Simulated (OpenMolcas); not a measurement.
**AlClOF (SMILES [O][Al]([F])[Cl]): levels of theory compared**

Aim: a comparison of 3 runs (UPBE0/6-31G*, UTPSS/6-31G**, UTPSS0/6-311G) of AlClOF. 

The calculation is run with OpenMolcas 26.06.

5 further runs of the same task are left out: 1 that didn't finish, 4 set aside as unsound or not needed.

### 1 The system as given

The species is AlClOF (4 atoms), meant as a doublet with charge 0. SMILES: `[O][Al]([F])[Cl]`. The coordinates come from a PBE0-D4/def2-TZVP relaxation.

Bond lengths: O1–Al2 1.724 Å, Al2–F3 1.632 Å, Al2–Cl4 2.063 Å. Angles: O1–Al2–F3 118.6°, O1–Al2–Cl4 118.4°, F3–Al2–Cl4 122.9°.

### 2 Energy and gradient at UPBE0/6-31G(d) (spherical functions) (run 1)

File input.xyz:

```xyz
4

O      0.993300     0.591700     1.294800
Al     0.061900    -0.095200     0.016700
F      0.278100    -1.671200    -0.348900
Cl    -1.277700     1.114400    -0.982900
```

File calc.input:

```
&GATEWAY
BASLIB=$CurrDir
COORD=input.xyz
BASIS=6-31Gs
GROUP=NoSym
&SEWARD
GRIDINPUT
Grid=UltraFine
End of Grid
&SCF
UHF
SPIN=2
KSDFT=PBE0
THRESHOLDS=1e-10 1e-07 1e-07 1e-05
PRORBITALS=1 2
&ALASKA
```

The basis set 6-31G* is read from a file made from the Basis Set Exchange's data (not shown).

Command:

```
$ export MOLCAS_MEM=1860
$ pymolcas calc.input > calc.log
```

What it wrote:

```text
--- Start Module: gateway ---
[...]
--- Stop Module: gateway /rc=_RC_ALL_IS_WELL_ ---
[...]
      Basis functions           64
[...]
--- Start Module: scf ---
[...]
       Convergence after  19 Iterations
[...]
::    Total KS-DFT energy                            -877.3177384115
[...]
      Total spin, S                                     0.5015264052
[...]
      Total electronic charge=   47.000000
      Total            charge=   -0.000000
[...]
      Dipole Moment (debye):
      Origin of the operator (angstrom)=   -0.2253    0.1456   -0.2046
                   X= -1.9029E-01               Y= -1.1004E-01               Z= -2.4961E-01           Total=  3.3260E-01
      Quadrupole Moment (debye*angstrom):
[...]
--- Stop Module: scf /rc=_RC_ALL_IS_WELL_ ---
[...]
--- Start Module: alaska ---
[...]
 *              Molecular gradients               *
 **************************************************
  Irreducible representation: a
 ------------------------------------------------------------------------------------------
                              X                       Y                       Z
 ------------------------------------------------------------------------------------------
  O1               -4.27059015180475E-03   -3.45965154707439E-03   -5.97840729117927E-03
  AL2               2.33637663061392E-03    7.11245122418269E-04    2.81938918886437E-03
  F3               -6.46976618744688E-04    5.21434064350501E-03    1.28438591390534E-03
  CL4               2.58119013996705E-03   -2.46593421885066E-03    1.87463218840733E-03
 ------------------------------------------------------------------------------------------
--- Stop Module: alaska /rc=_RC_ALL_IS_WELL_ ---
[...]
```

Run time: 21 s. Hardware: 1 thread of Intel Xeon Platinum 8275CL at 3.00GHz (Skylake/Cascade Lake), shared host; peak memory 0.4 GiB.

### 3 Energy and forces at UTPSS/6-31G(d,p) (spherical functions) (run 2)

File coord.xyz:

```xyz
4

O      0.993300     0.591700     1.294800
Al     0.061900    -0.095200     0.016700
F      0.278100    -1.671200    -0.348900
Cl    -1.277700     1.114400    -0.982900
```

File run.inp:

```
* AlClFO Kohn-Sham DFT

&GATEWAY
  BASLIB = $CurrDir
  COORD = coord.xyz
  BASIS = 6-31Gss
  GROUP = NoSym

&SEWARD
  GRIDINPUT
  Grid=UltraFine
  End of Grid

&SCF
  UHF
  SPIN = 2
  KSDFT = 2
  1.0 MGGA_X_TPSS
  1.0 MGGA_C_TPSS
  THRESHOLDS = 1e-10 1e-07 1e-07 1e-05
  PRORBITALS = 1 2

&ALASKA
```

The basis set 6-31G** is read from a file made from the Basis Set Exchange's data (not shown).

Command:

```
$ export MOLCAS_MEM=1860
$ pymolcas run.inp > run.log
```

What it wrote:

```text
--- Start Module: gateway ---
[...]
--- Stop Module: gateway /rc=_RC_ALL_IS_WELL_ ---
[...]
      Basis functions           64
[...]
--- Start Module: scf ---
[...]
       Convergence after  20 Iterations
[...]
::    Total KS-DFT energy                            -877.8046040295
[...]
      Total spin, S                                     0.5014149977
[...]
      Total electronic charge=   47.000000
      Total            charge=   -0.000000
[...]
      Dipole Moment (debye):
      Origin of the operator (angstrom)=   -0.2253    0.1456   -0.2046
                   X= -2.4230E-01               Y= -1.5880E-01               Z= -3.2494E-01           Total=  4.3533E-01
      Quadrupole Moment (debye*angstrom):
[...]
--- Stop Module: scf /rc=_RC_ALL_IS_WELL_ ---
[...]
--- Start Module: alaska ---
[...]
 *              Molecular gradients               *
 **************************************************
  Irreducible representation: a
 ------------------------------------------------------------------------------------------
                              X                       Y                       Z
 ------------------------------------------------------------------------------------------
  O1               -1.74469380721511E-02   -1.36456517916432E-02   -2.42382855653513E-02
  AL2               2.54176909156811E-03   -2.36373712772076E-03    1.87032070669613E-03
  F3               -4.51066077304008E-03    3.39458924423255E-02    8.03435743981140E-03
  CL4               1.94158297536724E-02   -1.79365035230656E-02    1.43336074188607E-02
 ------------------------------------------------------------------------------------------
--- Stop Module: alaska /rc=_RC_ALL_IS_WELL_ ---
[...]
```

Run time: 34 s. Hardware: 1 thread of Intel Xeon Platinum 8275CL at 3.00GHz (Skylake/Cascade Lake), shared host; peak memory 0.4 GiB.

### 4 A single-point energy at UTPSS0/6-311G (Cholesky decomposition) (run 3)

File calc.inp:

```
&gateway
baslib=$CurrDir
coord
4
angstrom
O        0.993300       0.591700       1.294800
Al       0.061900      -0.095200       0.016700
F        0.278100      -1.671200      -0.348900
Cl      -1.277700       1.114400      -0.982900
basis=6-311G
group=NoSym
&seward
high
&scf
uhf
spin=2
ksdft=HYB_MGGA_XC_TPSS0
prorbitals=1 2
```

The basis set 6-311G is read from a file made from the Basis Set Exchange's data (not shown).

Command:

```
$ export MOLCAS_MEM=1860
$ pymolcas calc.inp > calc.log
```

What it wrote:

```text
--- Start Module: gateway ---
[...]
--- Stop Module: gateway /rc=_RC_ALL_IS_WELL_ ---
--- Start Module: seward ---
[...]
      Basis functions           68
--- Stop Module: seward /rc=_RC_ALL_IS_WELL_ ---
[...]
--- Start Module: scf ---
[...]
       Convergence after  16 Iterations
[...]
::    Total KS-DFT energy                            -877.7587194005
[...]
      Total spin, S                                     0.5013383949
[...]
      Total electronic charge=   47.000000
      Total            charge=   -0.000000
[...]
      Dipole Moment (debye):
      Origin of the operator (angstrom)=   -0.2253    0.1456   -0.2046
                   X= -9.2438E-02               Y= -7.2703E-02               Z= -1.2862E-01           Total=  1.7428E-01
      Quadrupole Moment (debye*angstrom):
[...]
--- Stop Module: scf /rc=_RC_ALL_IS_WELL_ ---
[...]
```

Wall time 10 s (1 thread of Intel Xeon Platinum 8275CL at 3.00GHz (Skylake/Cascade Lake), shared host); peak memory 0.25 GiB.

### 5 All runs side by side

```csv
run,level,integral approximation,task,energy (Eh),dipole moment (D),HOMO energy (eV),LUMO energy (eV),wall time
1,UPBE0/6-31G* (spherical functions),none,gradient,-877.317738,0.33,-9.45,-4.80,21 s
2,UTPSS/6-31G** (spherical functions),none,gradient,-877.804604,0.44,-7.80,-6.33,34 s
3,UTPSS0/6-311G (Cholesky decomposition),CD high,energy,-877.758719,0.17,-9.89,-5.01,10 s
```

### 6 What came out

| quantity | value |
| --- | --- |
| run 3: total energy | -877.75872 Eh |
| run 3: dipole moment | 0.17 D |
| run 3: HOMO energy (highest over α and β) | -9.89 eV |
| run 3: LUMO energy (lowest over α and β) | -5.01 eV |
| run 3: ⟨S²⟩ | 0.753 |

What this shows: The dipole moment (its size) runs from 0.17 D (UTPSS0/6-311G) to 0.44 D (UTPSS/6-31G**). The two ends differ in method and basis. Totals of different functionals can't be ranked against each other. All runs together took 65 s, the longest 34 s.
